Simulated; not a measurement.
# K3Ba: one candidate structure

Where does K3Ba go from the start given, A15 type (Pm-3n, No. 223)?

Computed with an electronic-structure code (DFT PBE, scalar-relativistic, plane waves, PAW, unless a step's input says otherwise).

## Step 1: The system as given

The structure is cubic, space group Pm-3n (No. 223). The conventional cell has a = 7.831 Å, b = 7.831 Å, c = 7.831 Å, α = 90.00°, β = 90.00°, γ = 90.00°. K (site symmetry -4m2) has 2 K at 3.92 Å and 4 Ba at 4.38 Å as nearest neighbours. Ba (site symmetry m-3) has 12 K at 4.38 Å as nearest neighbours.

Coordinates:

```
K Ba
1.0
     7.83150    0.00000    0.00000
     0.00000    7.83150    0.00000
     0.00000    0.00000    7.83150
K Ba
6 2
Direct
  0.00000 0.50000 0.25000
  0.00000 0.50000 0.75000
  0.25000 0.00000 0.50000
  0.75000 0.00000 0.50000
  0.50000 0.75000 0.00000
  0.50000 0.25000 0.00000
  0.00000 0.00000 0.00000
  0.50000 0.50000 0.50000
```

## Step 2: Quick check of gap, pressure and forces

input.yaml reads:

```yaml
crystal:
  lattice:
    - [7.8314999345, 0.0, 0.0]
    - [0.0, 7.8314999345, 0.0]
    - [0.0, 0.0, 7.8314999345]
  atoms:
    - { symbol: K, position: [0.0, 0.5, 0.25] }
    - { symbol: K, position: [0.0, 0.5, 0.75] }
    - { symbol: K, position: [0.25, 0.0, 0.5] }
    - { symbol: K, position: [0.75, 0.0, 0.5] }
    - { symbol: K, position: [0.5, 0.75, 0.0] }
    - { symbol: K, position: [0.5, 0.25, 0.0] }
    - { symbol: Ba, position: [0.0, 0.0, 0.0] }
    - { symbol: Ba, position: [0.5, 0.5, 0.5] }
basis:
  ecutwfc: 420
kpoints:
  mp_grid: { grid: [4, 4, 4] }
hamiltonian:
  xc: pbe
scf:
  occupations: { method: gaussian, width: 0.1 }
  lower_state_search: "off"
output:
  forces: true
  stress: true
  eigenvalues: true
```

Launch:

```console
$ dft run input.yaml --threads 1 --pin off --max-ram 2560MiB --backend cpu --events-out ev --progress --plain --runs-dir out
```

The log of the run (excerpt; [...] marks lines left out):

```text
[...]
SCF converged after 7 iterations
Free energy (F): -21124.356516 eV
[...]
E sigma→0 (E₀):  -21124.326030 eV
Entropy (-TS):   -0.060974 eV (-7.622 meV/atom)
Fermi energy:    3.580890 eV
[...]
--- Forces (eV/Å), atoms counted from 1 ---
  atom   1  K     -0.00000000     0.00000000    -0.00000000
  atom   2  K     -0.00000000     0.00000000    -0.00000000
  atom   3  K     -0.00000000     0.00000000     0.00000000
  atom   4  K      0.00000000    -0.00000000     0.00000000
  atom   5  K     -0.00000000     0.00000000     0.00000000
  atom   6  K      0.00000000     0.00000000     0.00000000
  atom   7  Ba     0.00000000     0.00000000     0.00000000
  atom   8  Ba     0.00000000     0.00000000     0.00000000
[...]
--- Stress (GPa, compression-positive) ---
        1.172024      -0.000000       0.000000
        0.000000       1.172024       0.000000
       -0.000000       0.000000       1.172024
  P = ⅓ Tr σ = 1.1720 GPa (11.720 kbar)
--- Band table (eV; the first three rows and the last of 10) ---
[...]
```

Run time: 7.4 s. Hardware: 1 thread of Intel Xeon 6975P-C (Granite Rapids), shared host; peak memory 0.65 GiB.

The probe gives pressure 1.2 GPa, largest force 0.00 eV/Å, gap on this mesh none (metal). The gap decides the next run's mesh: 6×6×6 points.

## Step 3: Relaxing cell and atoms

input.yaml, as its differences from that of step 2:

```diff
@@ -17,3 +17,3 @@
 kpoints:
-  mp_grid: { grid: [4, 4, 4] }
+  mp_grid: { grid: [6, 6, 6] }
 hamiltonian:
@@ -22,3 +22,2 @@
   occupations: { method: gaussian, width: 0.1 }
-  lower_state_search: "off"
 output:
@@ -27 +26,6 @@
   eigenvalues: true
+relax:
+  adjacent_minimum: "off"
+  f_tol: 0.01
+  max_steps: 80
+  cell: { stress_tol: 0.05 }
```

Launch:

```console
$ dft run input.yaml --threads 1 --pin off --max-ram 2560MiB --backend cpu --events-out ev --progress --plain --runs-dir out
```

The log of the run:

```text
Warning: RAYON_NUM_THREADS=1 ignored (pool sized by the plan → 1); use --threads N
Engine: dft, x86_64-unknown-linux-gnu
Pseudopotentials: kind: paw
Pseudopotential: K, paw, valence charge 9, recommended cutoff 420 eV (normal), K.paw
Pseudopotential: Ba, paw, valence charge 10, recommended cutoff 420 eV (normal), Ba.paw
Functional definition: PBE
  parameter kappa = 0.804
  parameter beta = 0.06672455060314922
  exchange = pbe_x(kappa = kappa, mu = beta*pi^2/3)
  correlation = pbe_c(beta = beta)
Crystal: 8 atoms, lattice volume = 480.325 Å³
Basis set: ecut = 420 eV, 9435 PW (Γ), exchange–correlation on 108×108×108 points (8 copies of the dense FFT grid, shifted against one another)
Bands: 45, of which v1, the nominal top of the filled ones, is band 37 counted from 1 (36 counted from 0)
Symmetry: 48 space group operations
Space group: Pm-3n (ITA 223), of the structure as read, at distance tolerance 7.8e-5 Å
k-points: 20 of 216
Non-local potential: K, projectors of the file, l = 0: 3, l = 1: 2, l = 2: 2
Non-local potential: Ba, projectors of the file, l = 0: 3, l = 1: 2, l = 2: 2, l = 3: 2
PAW form: soft (Blöchl's): semilocal exchange-correlation on the pseudo side does not see the compensation charge
PAW one-centre angular grid: K, 110 points (default); XC on 64 Gauss nodes
PAW one-centre angular grid: Ba, 194 points (default); XC on 64 Gauss nodes
Initial density: superposition of atomic densities (neutral atoms: chi_scale 0, normalization atom), corrected by the library's trained network
Initial wavefunctions: pseudopotential atomic-orbital guess
Functional: x = pbe(κ = 0.804, μ = 0.2195149727645171), c = pbe(β = 0.06672455060314922)
SCF iter   1: F=—  HF=-21124.364771 eV  |F-HF|=—  |Δ(HF+E_count)|=         —  Δρ=1.04e-3  dr2=9.83e-3  ethr=1.77e-3  ⟨swp⟩=11.9  Hψ=5108  notcnv=0
preconditioner: auto → Kerker (q_TF=auto, 1.998 Å⁻¹)  [metal: Δε(μ)=0.017 eV  Ē_g=1.504 eV  σ=0.100 eV  W_gap=0.09  n_scr=80 (ndim 8)  ℏωp=5.4 eV  f_vac=0.000  D(μ)=10.81/eV (n_scr^D=80)]
SCF iter   2: F=—  HF=-21124.369002 eV  |F-HF|=—  |Δ(HF+E_count)|=   4.23e-3  Δρ=6.24e-4  dr2=4.88e-3  ethr=1.33e-5  ⟨swp⟩=2.4  Hψ=1284  notcnv=0  defer=1
SCF iter   3: F=—  HF=-21124.368582 eV  |F-HF|=—  |Δ(HF+E_count)|=   4.21e-4  Δρ=1.68e-4  dr2=7.97e-4  ethr=6.60e-6  ⟨swp⟩=2.0  Hψ=988  notcnv=0  defer=1
SCF iter   4: F=—  HF=-21124.368353 eV  |F-HF|=—  |Δ(HF+E_count)|=   2.29e-4  Δρ=5.79e-5  dr2=5.11e-5  ethr=1.08e-6  ⟨swp⟩=2.9  Hψ=1040  notcnv=0  defer=1
SCF iter   5: F=—  HF=-21124.368628 eV  |F-HF|=—  |Δ(HF+E_count)|=   2.76e-4  Δρ=1.40e-5  dr2=2.07e-6  ethr=6.90e-8  ⟨swp⟩=2.9  Hψ=1176  notcnv=0  defer=1
SCF iter   6: F=—  HF=-21124.368629 eV  |F-HF|=—  |Δ(HF+E_count)|=   4.73e-7  Δρ=5.92e-6  dr2=4.03e-7  ethr=2.80e-9  ⟨swp⟩=3.4  Hψ=1641  notcnv=0  defer=1
SCF iter   7: F=-21124.368629 eV  HF=-21124.368629 eV  |F-HF|=3.31e-10  |Δ(HF+E_count)|=   4.97e-8  Δρ=2.12e-6  dr2=5.25e-8  ethr=1.35e-10  ⟨swp⟩=11.9  Hψ=4432  notcnv=0
SCF 1 converged in 7 iterations: F = -21124.368629 eV  dr2 = 5.25e-8
relax step   1: F+E_penalty+E_count = -21124.36862895 eV  Δ(F+E_penalty+E_count) = +0.000e0 eV  max|allowed force component| = 1.644e-18 eV/Å  Δτ_max = 0.0000 Å  P = +1.172 GPa  Ω = 480.325 Å³  (7 SCF iters, dr2 threshold 1.00e-7 eV, accepted)
Crystal: 8 atoms, lattice volume = 500.249 Å³
Basis set: ecut = 420 eV, 9771 PW (Γ), exchange–correlation on 108×108×108 points (8 copies of the dense FFT grid, shifted against one another)
Initial density: handed on by an earlier stage of this run
Initial wavefunctions: those handed on with the density
iter 1 solved again at ethr=4.08e-6 eV; its pass at ethr=3.10e-3 eV (dr2=3.02e-3 eV) is discarded
SCF iter   1: F=—  HF=-21124.495260 eV  |F-HF|=—  |Δ(HF+E_count)|=         —  Δρ=3.68e-4  dr2=2.18e-3  ethr=4.08e-6  ⟨swp⟩=3.0  Hψ=5049  notcnv=0
preconditioner: auto → Kerker (q_TF=auto, 1.984 Å⁻¹)  [metal: Δε(μ)=0.006 eV  Ē_g=1.483 eV  σ=0.100 eV  W_gap=0.03  n_scr=80 (ndim 8)  ℏωp=5.3 eV  f_vac=0.000  D(μ)=10.69/eV (n_scr^D=80)]
SCF iter   2: F=—  HF=-21124.495022 eV  |F-HF|=—  |Δ(HF+E_count)|=   2.38e-4  Δρ=2.53e-4  dr2=1.20e-3  ethr=2.94e-6  ⟨swp⟩=1.1  Hψ=904  notcnv=0
SCF iter   3: F=—  HF=-21124.494749 eV  |F-HF|=—  |Δ(HF+E_count)|=   2.72e-4  Δρ=6.28e-5  dr2=7.72e-5  ethr=1.62e-6  ⟨swp⟩=2.4  Hψ=1018  notcnv=0
SCF iter   4: F=—  HF=-21124.494977 eV  |F-HF|=—  |Δ(HF+E_count)|=   2.28e-4  Δρ=2.16e-5  dr2=4.54e-6  ethr=1.04e-7  ⟨swp⟩=3.0  Hψ=1071  notcnv=0
SCF iter   5: F=-21124.494979 eV  HF=-21124.494979 eV  |F-HF|=1.20e-7  |Δ(HF+E_count)|=   1.46e-6  Δρ=4.25e-6  dr2=3.29e-7  ethr=1.08e-9  ⟨swp⟩=9.4  Hψ=4292  notcnv=0
SCF 2 converged in 5 iterations: F = -21124.494979 eV  dr2 = 3.29e-7
relax step   2: F+E_penalty+E_count = -21124.49497866 eV  Δ(F+E_penalty+E_count) = -1.263e-1 eV  max|allowed force component| = 4.843e-18 eV/Å  Δτ_max = 0.0000 Å  P = +0.870 GPa  Ω = 500.249 Å³  energy of the carried Pulay correction = -1.497e-4 eV  (5 SCF iters, dr2 threshold 8.00e-7 eV, accepted)
Crystal: 8 atoms, lattice volume = 568.058 Å³
Basis set: ecut = 420 eV, 11067 PW (Γ), exchange–correlation on 108×108×108 points (8 copies of the dense FFT grid, shifted against one another)
iter 1 solved again at ethr=2.66e-5 eV; its pass at ethr=3.10e-3 eV (dr2=1.97e-2 eV) is discarded
SCF iter   1: F=—  HF=-21124.695507 eV  |F-HF|=—  |Δ(HF+E_count)|=         —  Δρ=9.25e-4  dr2=1.56e-2  ethr=2.66e-5  ⟨swp⟩=2.5  Hψ=5514  notcnv=0
preconditioner: auto → Kerker (q_TF=auto, 1.943 Å⁻¹)  [metal: Δε(μ)=0.060 eV  Ē_g=1.446 eV  σ=0.100 eV  W_gap=0.31  n_scr=80 (ndim 8)  ℏωp=4.9 eV  f_vac=0.000  D(μ)=9.74/eV (n_scr^D=56)]
SCF iter   2: F=—  HF=-21124.693948 eV  |F-HF|=—  |Δ(HF+E_count)|=   1.56e-3  Δρ=6.38e-4  dr2=8.96e-3  ethr=2.11e-5  ⟨swp⟩=1.2  Hψ=908  notcnv=0
SCF iter   3: F=—  HF=-21124.692205 eV  |F-HF|=—  |Δ(HF+E_count)|=   1.74e-3  Δρ=1.60e-4  dr2=5.37e-4  ethr=1.21e-5  ⟨swp⟩=2.5  Hψ=1113  notcnv=0
SCF iter   4: F=—  HF=-21124.692385 eV  |F-HF|=—  |Δ(HF+E_count)|=   1.79e-4  Δρ=5.88e-5  dr2=4.74e-5  ethr=7.25e-7  ⟨swp⟩=3.2  Hψ=1609  notcnv=0
SCF iter   5: F=—  HF=-21124.692394 eV  |F-HF|=—  |Δ(HF+E_count)|=   9.43e-6  Δρ=1.77e-5  dr2=3.71e-6  ethr=6.40e-8  ⟨swp⟩=2.2  Hψ=1503  notcnv=0
SCF iter   6: F=-21124.692394 eV  HF=-21124.692394 eV  |F-HF|=3.56e-7  |Δ(HF+E_count)|=   3.74e-7  Δρ=5.68e-6  dr2=7.46e-7  ethr=1.08e-9  ⟨swp⟩=11.7  Hψ=5023  notcnv=0
SCF 3 converged in 6 iterations: F = -21124.692394 eV  dr2 = 7.46e-7
relax step   3: F+E_penalty+E_count = -21124.69239353 eV  Δ(F+E_penalty+E_count) = -1.974e-1 eV  max|allowed force component| = 2.385e-18 eV/Å  Δτ_max = 0.0000 Å  P = +0.127 GPa  Ω = 568.058 Å³  energy of the carried Pulay correction = -6.166e-4 eV  (6 SCF iters, dr2 threshold 8.00e-7 eV, accepted)
Crystal: 8 atoms, lattice volume = 581.526 Å³
Basis set: ecut = 420 eV, 11363 PW (Γ), exchange–correlation on 108×108×108 points (8 copies of the dense FFT grid, shifted against one another)
iter 1 solved again at ethr=7.20e-7 eV; its pass at ethr=3.10e-3 eV (dr2=5.33e-4 eV) is discarded
SCF iter   1: F=—  HF=-21124.698182 eV  |F-HF|=—  |Δ(HF+E_count)|=         —  Δρ=1.39e-4  dr2=3.13e-4  ethr=7.20e-7  ⟨swp⟩=3.9  Hψ=5905  notcnv=0
preconditioner: auto → Kerker (q_TF=auto, 1.935 Å⁻¹)  [metal: Δε(μ)=0.052 eV  Ē_g=1.421 eV  σ=0.100 eV  W_gap=0.27  n_scr=80 (ndim 8)  ℏωp=4.9 eV  f_vac=0.000  D(μ)=9.71/eV (n_scr^D=56)]
SCF iter   2: F=—  HF=-21124.698171 eV  |F-HF|=—  |Δ(HF+E_count)|=   1.10e-5  Δρ=9.43e-5  dr2=1.74e-4  ethr=4.24e-7  ⟨swp⟩=1.4  Hψ=940  notcnv=0
SCF iter   3: F=—  HF=-21124.698152 eV  |F-HF|=—  |Δ(HF+E_count)|=   1.84e-5  Δρ=2.31e-5  dr2=8.66e-6  ethr=2.36e-7  ⟨swp⟩=3.0  Hψ=1341  notcnv=0
SCF iter   4: F=—  HF=-21124.698370 eV  |F-HF|=—  |Δ(HF+E_count)|=   2.18e-4  Δρ=8.31e-6  dr2=1.14e-6  ethr=1.17e-8  ⟨swp⟩=2.5  Hψ=1466  notcnv=0
SCF iter   5: F=—  HF=-21124.698370 eV  |F-HF|=—  |Δ(HF+E_count)|=   2.30e-7  Δρ=2.81e-6  dr2=1.75e-7  ethr=1.54e-9  ⟨swp⟩=2.7  Hψ=1675  notcnv=0
SCF iter   6: F=-21124.698370 eV  HF=-21124.698370 eV  |F-HF|=8.48e-9  |Δ(HF+E_count)|=   3.24e-8  Δρ=8.42e-7  dr2=1.69e-8  ethr=5.46e-11  ⟨swp⟩=9.9  Hψ=4811  notcnv=0
SCF 4 converged in 6 iterations: F = -21124.698370 eV  dr2 = 1.69e-8
relax step   4: F+E_penalty+E_count = -21124.69837014 eV  Δ(F+E_penalty+E_count) = -5.977e-3 eV  max|allowed force component| = 4.843e-18 eV/Å  Δτ_max = 0.0000 Å  P = +0.019 GPa  Ω = 581.526 Å³  energy of the carried Pulay correction = -7.023e-4 eV  (6 SCF iters, dr2 threshold 4.04e-8 eV, accepted)
Basis set: ecut = 420 eV, 11363 PW (Γ), exchange–correlation on 120×120×120 points (8 copies of the dense FFT grid, shifted against one another)
Initial wavefunctions: pseudopotential atomic-orbital guess (no wavefunctions were taken with the density)
iter 1 solved again at ethr=2.87e-7 eV; its pass at ethr=3.10e-3 eV (dr2=2.12e-4 eV) is discarded
SCF iter   1: F=—  HF=-21124.699477 eV  |F-HF|=—  |Δ(HF+E_count)|=         —  Δρ=2.10e-5  dr2=2.33e-7  ethr=2.87e-7  ⟨swp⟩=6.7  Hψ=7560  notcnv=0
preconditioner: auto → Kerker (q_TF=auto, 1.935 Å⁻¹)  [metal: Δε(μ)=0.052 eV  Ē_g=1.419 eV  σ=0.100 eV  W_gap=0.27  n_scr=80 (ndim 8)  ℏωp=4.9 eV  f_vac=0.000  D(μ)=9.72/eV (n_scr^D=56)]
SCF iter   2: F=—  HF=-21124.699424 eV  |F-HF|=—  |Δ(HF+E_count)|=   5.38e-5  Δρ=1.09e-5  dr2=7.02e-8  ethr=3.15e-10  ⟨swp⟩=3.5  Hψ=1792  notcnv=0
SCF iter   3: F=—  HF=-21124.699428 eV  |F-HF|=—  |Δ(HF+E_count)|=   4.35e-6  Δρ=3.71e-7  dr2=1.13e-9  ethr=9.49e-11  ⟨swp⟩=2.0  Hψ=1561  notcnv=0
SCF iter   4: F=—  HF=-21124.699428 eV  |F-HF|=—  |Δ(HF+E_count)|=   3.61e-9  Δρ=1.23e-7  dr2=1.79e-10  ethr=1.00e-12  ⟨swp⟩=8.7  Hψ=3872  notcnv=0
SCF iter   5: F=-21124.699428 eV  HF=-21124.699428 eV  |F-HF|=1.46e-11  |Δ(HF+E_count)|=  4.00e-11  Δρ=4.26e-8  dr2=2.68e-11  ethr=1.00e-12  ⟨swp⟩=4.5  Hψ=2625  notcnv=0
SCF 5 converged in 5 iterations: F = -21124.699428 eV  dr2 = 2.68e-11
relax step   5: F+E_penalty+E_count = -21124.69942792 eV  Δ(F+E_penalty+E_count) = -1.058e-3 eV  max|allowed force component| = 4.752e-18 eV/Å  Δτ_max = 0.0000 Å  P = +0.022 GPa  Ω = 581.526 Å³  stress off target by 2.20e-2 GPa  SCF on the basis re-selected at this cell (its energy is not comparable with the rows above)  (5 SCF iters)
basis re-selected at this cell: Δ(F+E_penalty+E_count) = -1.058e-3 eV, ΔP = +0.003 GPa vs the last step (what re-selecting the basis moved, of the pressure what is left beyond the Pulay correction that the steps carried, after the strain that the cell walked since its last selection, with what the two solves' SCF thresholds leave and, on support functions, any second-order correction that the steps lacked; it is no measure of the basis error at this ecutwfc). The dense FFT grid was sized anew with the basis: this SCF ran on 60×60×60 points, the steps before it on 54×54×54, so part of this shift can come from that change (see relax.cell in the input reference). This SCF's stress stands 2.20e-2 GPa from its target on what of the cell is left free (relax.cell.stress_tol is 5.00e-2 GPa) and its largest allowed force component is 4.75e-18 eV/Å (relax.f_tol is 1.00e-2 eV/Å): within both
SCF converged after 5 iterations
Free energy (F): -21124.699428 eV
Harris-Foulkes:  -21124.699428 eV  (|F-HF|=1.46e-11)
Internal energy: -21124.650822 eV  (E = F + TS)
E sigma→0 (E₀):  -21124.675125 eV
Entropy (-TS):   -0.048606 eV (-6.076 meV/atom)
Fermi energy:    2.577989 eV
--- Per-component energies (eV) ---
  E_band       = -1052.880292
  E_kinetic    = 1843.796475
  E_local      = -5353.323271  (includes V_loc(G=0)·N_el)
  E_nonlocal   = 191.718076
  E_hartree    = 1876.520752
  E_xc         = -1133.973614
  E_vxc        = -1243.137462  (∫ρ·V_xc dr)
  E_paw        = -15142.677194  (= ΣΔE_a)
  E_vpaw       = -244.975507  (= ΣTr[D̂ρ^β])
  E_aug_tail   = -0.000024  (compensation charges beyond the density's cutoff)
  E_ewald      = -3406.712022
  E_smearing   = -0.048606  (= −TS)
  E_closure    = 0.000000  (closes the sum)
  Σ components = -21124.699428   (vs F -21124.699428, Δ=0.00e0)
--- Forces (eV/Å), atoms counted from 1 ---
  atom   1  K      0.00000000    -0.00000000    -0.00000000
  atom   2  K     -0.00000000     0.00000000     0.00000000
  atom   3  K     -0.00000000    -0.00000000    -0.00000000
  atom   4  K      0.00000000     0.00000000     0.00000000
  atom   5  K     -0.00000000    -0.00000000     0.00000000
  atom   6  K      0.00000000     0.00000000    -0.00000000
  atom   7  Ba    -0.00000000     0.00000000     0.00000000
  atom   8  Ba    -0.00000000    -0.00000000     0.00000000
  max |Σ_I F_I| component: 2.17e-19 eV/Å
--- Stress (GPa, compression-positive) ---
        0.022021       0.000000      -0.000000
        0.000000       0.022021      -0.000000
       -0.000000      -0.000000       0.022021
  P = ⅓ Tr σ = 0.0220 GPa (0.220 kbar)
--- Band table (eV; the first three rows and the last of 20) ---
  k-point 0: bands = ["-29.2726", "-29.2715", "-29.2715", "-29.2656", "-29.2656", "-29.2656", "-27.4048", "-27.4048", "-12.8364", "-12.8364", "-12.8285", "-12.7736", "-12.7736", "-12.7736", "-12.7516", "-12.7516", "-12.7516", "-12.7453", "-12.7453", "-12.7453", "-12.7398", "-12.7398", "-12.7398", "-12.7207", "-12.7207", "-12.7207", "-12.5235", "-12.5235", "-12.5235", "-12.5215", "-12.5215", "-12.5215", "0.2264", "2.1854", "2.1854", "2.2005", "2.7164", "2.7164", "2.7164", "3.0508", "3.0508", "3.0508", "3.3220", "3.3220", "3.8251"]
  k-point 1: bands = ["-29.2725", "-29.2716", "-29.2712", "-29.2660", "-29.2656", "-29.2656", "-27.4048", "-27.4048", "-12.8367", "-12.8337", "-12.8246", "-12.7731", "-12.7731", "-12.7705", "-12.7535", "-12.7535", "-12.7511", "-12.7449", "-12.7438", "-12.7438", "-12.7406", "-12.7406", "-12.7402", "-12.7284", "-12.7206", "-12.7206", "-12.5249", "-12.5231", "-12.5231", "-12.5230", "-12.5213", "-12.5213", "0.2995", "1.8182", "2.2414", "2.2681", "2.7150", "2.7150", "2.9992", "2.9992", "3.0659", "3.0839", "3.2068", "3.3455", "3.7318"]
  k-point 2: bands = ["-29.2722", "-29.2717", "-29.2702", "-29.2671", "-29.2656", "-29.2656", "-27.4048", "-27.4048", "-12.8368", "-12.8342", "-12.8055", "-12.7720", "-12.7720", "-12.7629", "-12.7558", "-12.7558", "-12.7517", "-12.7489", "-12.7439", "-12.7434", "-12.7434", "-12.7412", "-12.7409", "-12.7409", "-12.7205", "-12.7205", "-12.5276", "-12.5261", "-12.5226", "-12.5226", "-12.5208", "-12.5208", "0.5143", "1.3058", "2.4008", "2.4873", "2.7197", "2.7197", "2.9010", "2.9010", "2.9518", "3.1815", "3.2902", "3.4386", "3.5356"]
  k-point 19: bands = ["-29.2687", "-29.2687", "-29.2687", "-29.2687", "-29.2687", "-29.2687", "-27.4049", "-27.4049", "-12.7816", "-12.7816", "-12.7816", "-12.7816", "-12.7816", "-12.7816", "-12.7602", "-12.7602", "-12.7492", "-12.7492", "-12.7492", "-12.7492", "-12.7492", "-12.7492", "-12.7437", "-12.7437", "-12.7437", "-12.7437", "-12.5258", "-12.5258", "-12.5258", "-12.5258", "-12.5258", "-12.5258", "1.7649", "1.7649", "2.0258", "2.0258", "2.0258", "2.0258", "2.0258", "2.0258", "3.4233", "3.4233", "3.4233", "3.4233", "3.8992"]
--- Relaxed structure (4 steps of the walk, 4 accepted, 1 SCFs on fresh bases) ---
  F+E_penalty+E_count = -21124.69942792 eV   max|allowed force component| = 4.752e-18 eV/Å   (the final SCF, on the basis selected at the relaxed cell)
  cell:  # Å, volume = 581.5260 Å³
    - [8.346858487773057, -2.575931300617928e-33, -6.29137115166497e-33]
    - [-1.548768663611402e-33, 8.346858487773057, -1.2839532962581572e-34]
    - [-6.162975822039154e-33, -3.8518598887744713e-34, 8.346858487773057]
  atoms:
    - { symbol: K, position: [-1.257473015655153e-34, 0.49999999999999994, 0.24999999999999997] }
    - { symbol: K, position: [-1.3183128352961307e-34, 0.49999999999999994, 0.7499999999999999] }
    - { symbol: K, position: [0.24999999999999997, 1.3554471396855482e-34, 0.49999999999999994] }
    - { symbol: K, position: [0.7499999999999999, -4.3004146198858727e-35, 0.49999999999999994] }
    - { symbol: K, position: [0.49999999999999994, 0.7499999999999999, 2.3055089548159024e-36] }
    - { symbol: K, position: [0.49999999999999994, 0.24999999999999997, -3.509496964553184e-35] }
    - { symbol: Ba, position: [6.775534585049623e-35, -1.0342769338966028e-35, 2.0749580593343616e-35] }
    - { symbol: Ba, position: [0.49999999999999994, 0.49999999999999994, 0.49999999999999994] }
```

Wall time 86 s (1 thread of Intel Xeon 6975P-C (Granite Rapids), shared host); peak memory 0.87 GiB.

Step by step:

| step | E - E(step 1) (eV/cell) | largest force component (eV/Å) | pressure (GPa) | volume (Å³) |
| --- | --- | --- | --- | --- |
| 1 | 0.0000 | 0.0000 | 1.17 | 480.32 |
| 2 | -0.1263 | 0.0000 | 0.87 | 500.25 |
| 3 | -0.3238 | 0.0000 | 0.13 | 568.06 |
| 4 | -0.3297 | 0.0000 | 0.02 | 581.53 |
| 5 | -0.3308 | 0.0000 | 0.02 | 581.53 |

Step 1 is the start. Step 5 repeats the geometry before it on a plane-wave basis chosen anew for that cell, so its energy need not be comparable with the rows above.

|  | before | after | change |
| --- | --- | --- | --- |
| a (Å) | 7.831 | 8.347 | +6.6 % |
| b (Å) | 7.831 | 8.347 | +6.6 % |
| c (Å) | 7.831 | 8.347 | +6.6 % |
| volume (Å³/atom) | 60.04 | 72.69 | +21.1 % |
| shortest distance (Å) | 3.916 | 4.173 | +6.6 % |
| space group (0.01 Å) | Pm-3n | Pm-3n | same |

The run keeps the 48 symmetry operations of the start, so it could not have lowered the symmetry.

(Part 1 of 2 ends here.)
